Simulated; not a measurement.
# PdS2: how the settings move a single-point run

How sensitive is a single-point run of PdS2 to its settings? A reference run comes first, then six runs with altered input. The cell is built on a prototype (fluorite) and needn't be the phase found in nature.

Method: reference: DFT, PBE, plane waves, PAW.

## 1. The system as given

It takes space group Fm-3m (No. 225, cubic). The conventional cell has a = 5.956 Å, b = 5.956 Å, c = 5.956 Å, α = 90.00°, β = 90.00°, γ = 90.00°. Pd (site symmetry m-3m) is surrounded by 8 S at 2.58 Å. S (site symmetry -43m) is surrounded by 4 Pd at 2.58 Å.

Structure file:

```cif
data_structure
_symmetry_space_group_name_H-M 'Fm-3m'
_symmetry_Int_Tables_number 225
_cell_length_a 5.9560
_cell_length_b 5.9560
_cell_length_c 5.9560
_cell_angle_alpha 90.000
_cell_angle_beta 90.000
_cell_angle_gamma 90.000
_cell_volume 211.28
loop_
_atom_site_label
_atom_site_type_symbol
_atom_site_symmetry_multiplicity
_atom_site_Wyckoff_symbol
_atom_site_fract_x
_atom_site_fract_y
_atom_site_fract_z
_atom_site_occupancy
Pd1 Pd 4 a 0.00000 0.00000 0.00000 1
S1 S 8 c 0.25000 0.75000 0.75000 1
```

## 2. Baseline

File input.yaml:

```yaml
crystal:
  lattice:
    - [0.0, 2.9779925134, 2.9779925134]
    - [2.9779925134, 0.0, 2.9779925134]
    - [2.9779925134, 2.9779925134, 0.0]
  atoms:
    - { symbol: Pd, position: [0.0, 0.0, 0.0] }
    - { symbol: S, position: [0.25, 0.25, 0.25] }
    - { symbol: S, position: [0.75, 0.75, 0.75] }
kpoints:
  mp_grid: { grid: [6, 6, 6] }
hamiltonian:
  xc: pbe
scf:
  occupations: { method: fermi_dirac, width: 0.02 }
  n_extra_bands: 4
output:
  forces: true
  stress: true
  eigenvalues: true
  write_density: true
  write_potential: true
  elf: true
  volumetric_format: npy
```

Command:

```
$ dft run input.yaml --threads 4 --pin off --max-ram 3686MiB --backend cpu --events-out ev --progress --plain --runs-dir out
```

## 3. Variant: ecutrho_ratio 12

input.yaml, as its differences from that of step 2:

```diff
@@ -16,2 +16,3 @@
   n_extra_bands: 4
+  max_iter: 90
 output:
@@ -20,5 +21,3 @@
   eigenvalues: true
-  write_density: true
-  write_potential: true
-  elf: true
-  volumetric_format: npy
+basis:
+  ecutrho_ratio: 12
```

## 4. Changing settings: mixing.ndim 1

input.yaml, as its differences from that of step 2:

```diff
@@ -16,2 +16,4 @@
   n_extra_bands: 4
+  mixing: { ndim: 1 }
+  max_iter: 70
 output:
@@ -20,5 +22 @@
   eigenvalues: true
-  write_density: true
-  write_potential: true
-  elf: true
-  volumetric_format: npy
```

## 5. Variant: mp_grid.shift [0, 0, 0.5]

input.yaml, as its differences from that of step 2:

```diff
@@ -10,3 +10,3 @@
 kpoints:
-  mp_grid: { grid: [6, 6, 6] }
+  mp_grid: { grid: [6, 6, 6], shift: [0, 0, 0.5] }
 hamiltonian:
@@ -20,5 +20 @@
   eigenvalues: true
-  write_density: true
-  write_potential: true
-  elf: true
-  volumetric_format: npy
```

## 6. Changing settings: dispersion d4

input.yaml, as its differences from that of step 2:

```diff
@@ -13,2 +13,3 @@
   xc: pbe
+  dispersion: d4
 scf:
@@ -20,5 +21 @@
   eigenvalues: true
-  write_density: true
-  write_potential: true
-  elf: true
-  volumetric_format: npy
```

## 7. Variant: mp_grid.grid [8, 8, 1]

input.yaml, as its differences from that of step 2:

```diff
@@ -10,3 +10,3 @@
 kpoints:
-  mp_grid: { grid: [6, 6, 6] }
+  mp_grid: { grid: [8, 8, 1] }
 hamiltonian:
@@ -20,5 +20 @@
   eigenvalues: true
-  write_density: true
-  write_potential: true
-  elf: true
-  volumetric_format: npy
```

## 8. Variant: occupations.method gaussian, occupations.width 0.2

input.yaml, as its differences from that of step 2:

```diff
@@ -14,3 +14,3 @@
 scf:
-  occupations: { method: fermi_dirac, width: 0.02 }
+  occupations: { method: gaussian, width: 0.2 }
   n_extra_bands: 4
@@ -20,5 +20 @@
   eigenvalues: true
-  write_density: true
-  write_potential: true
-  elf: true
-  volumetric_format: npy
```

Before running it: what results should come out? Wanted: for each run, ending; energy change; pressure; gap; force.

As calculated:

| run | ending | energy change | pressure (GPa) | gap (eV) | force (eV/Å) | cycles | time |
| --- | --- | --- | --- | --- | --- | --- | --- |
| reference | converged | 0 | 0.9 | 0.00 | 0.00 | 7 | 0.82 s |
| 1: ecutrho_ratio 12 | converged | 0.0 meV/atom | 0.9 | 0.00 | 0.00 | 7 | 0.92 s |
| 2: mixing.ndim 1 | converged | 0.0 meV/atom | 0.9 | 0.00 | 0.00 | 15 | 0.96 s |
| 3: mp_grid.shift [0, 0, 0.5] | converged | -1.8 meV/atom | 0.9 | 0.00 | 0.05 | 8 | 0.98 s |
| 4: dispersion d4 | converged | -394.5 meV/atom (with the dispersion term) | -2.6 | 0.00 | 0.00 | 7 | 0.72 s |
| 5: mp_grid.grid [8, 8, 1] | converged | +404.1 meV/atom | 4.5 | 0.00 | 0.21 | 10 | 0.88 s |
| 6: occupations.method gaussian, occupations.width 0.2 | converged | -3.5 meV/atom (σ→0) | 1.0 | 0.00 | 0.00 | 6 | 0.65 s |

Times don't compare one to one where runs were asked for different outputs or read a saved state (see the inputs); cycles may leave out searches for a lower state.

Residual by cycle in the longest SCF loop of each run; runs are numbered as in the table. The quantity is the density residual dr2, in eV.

```
cycle  reference    run 1    run 2    run 3    run 4    run 5    run 6
    1    0.00675  0.00675  0.00675  0.00469  0.00675    0.468  0.00475
    2     5.3e-4   4.9e-4   5.3e-4   4.2e-4   5.3e-4    0.314   2.2e-4
    4     4.5e-5   3.8e-5   8.0e-5   2.1e-5   4.5e-5   0.0792   3.5e-6
    5     1.2e-5   1.0e-5   9.6e-6   2.7e-6   1.2e-5  0.00615   8.8e-8
    6     7.2e-7   7.0e-7   1.1e-5   4.4e-7   7.2e-7   2.4e-4   5.5e-9
    7     3.4e-9   2.9e-9   1.5e-6   1.5e-7   3.4e-9   4.8e-5        -
    9          -        -   2.5e-7        -        -   1.1e-7        -
   10          -        -   2.2e-7        -        -   1.0e-8        -
   11          -        -   4.2e-8        -        -        -        -
   12          -        -   3.2e-8        -        -        -        -
   14          -        -   4.7e-9        -        -        -        -
   15          -        -   1.2e-9        -        -        -        -
```

**Reading.** The table holds what each change did.

Timing: 7 timed runs behind this (inputs of 3 atoms) took 0.65 to 0.98 s of wall time each (median 0.88 s), on 4 threads of Arm Neoverse N1. Of these: PBE single point, 0.82 s. The hosts were shared, and the program was a development build.
